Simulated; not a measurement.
# Re3C: the cost of one run

Method: DFT PBE, scalar-relativistic, plane waves, PAW.

5 further runs of the same task are left out: 5 set aside as unsound or not needed.

### Step 1. The structure to begin with

Symmetry: Fm-3m, No. 225, cubic system. The conventional cell has a = 3.915 Å, b = 3.915 Å, c = 3.915 Å, α = 90.00°, β = 90.00°, γ = 90.00°. Around Re (site symmetry m-3m) lie 12 Re at 2.77 Å.

As a file:

```
CELL_PARAMETERS angstrom
0.00000 1.95772 1.95772
1.95772 0.00000 1.95772
1.95772 1.95772 0.00000
ATOMIC_POSITIONS crystal
Re 0.00000 0.00000 0.00000
```

It is the result of an earlier relaxation at this level (volume 15.01 Å³/atom; gap on the mesh: none (metal)).

### Step 3. Setting up the map

Atoms count from 1 in the order of the input.

C is moved over the surface cell; relaxed at each place: the height of the adsorbate's atoms; substrate rigid; the origin of the map has the adsorbate above Re3.

The axes are (1) position of C4 along the first surface vector, from above Re3: 6 values from 0.000 to 0.833, periodic; (2) position of C4 along the second surface vector, from above Re3: 6 values from 0.000 to 0.833, periodic.

Relaxed at each point: the height of the adsorbate's atoms; substrate rigid. Points are written as (first, second).

The two vectors of the plane (Å): (2.769, 0.000, 0.000); (0.000, 2.769, 0.000).

(The set-up runs are not shown.)

### Step 4. Grid point (0/6, 0/6) of the map's two axes

Contents of input.yaml:

```yaml
crystal:
  lattice:
    - [2.7686392928, 0.0, 0.0]
    - [0.0, 2.7686392928, 0.0]
    - [0.0, 0.0, 19.2239016182]
  atoms:
    - { symbol: Re, position: [0.5, 0.5, 0.2080743066] }
    - { symbol: Re, position: [0.0, 0.0, 0.3049168957] }
    - { symbol: Re, position: [0.5, 0.5, 0.4017863684] }
    - { symbol: C, position: [0.5, 0.5, 0.5203887232] }
basis:
  ecutwfc: 420
kpoints:
  mp_grid: { grid: [10, 10, 1] }
hamiltonian:
  xc: pbe
scf:
  occupations: { method: gaussian, width: 0.1 }
output:
  forces: true
  eigenvalues: true
relax:
  adjacent_minimum: "off"
  f_tol: 0.025
  max_steps: 16
  constraints: [{ sites: [0, 1, 2] }, { sites: [3], fix: xy }]
efield:
  axis: 3
  dipole_correction: true
  ramp_width: 0.04
```

Started as:

```console
> dft run input.yaml --threads 1 --pin off --max-ram 3072MiB --backend cpu --events-out ev --progress --plain --runs-dir out
```

What time and memory should one allow on 1 thread of Arm Neoverse V2, shared host?

About 48 s, with a peak of 0.37 GiB.
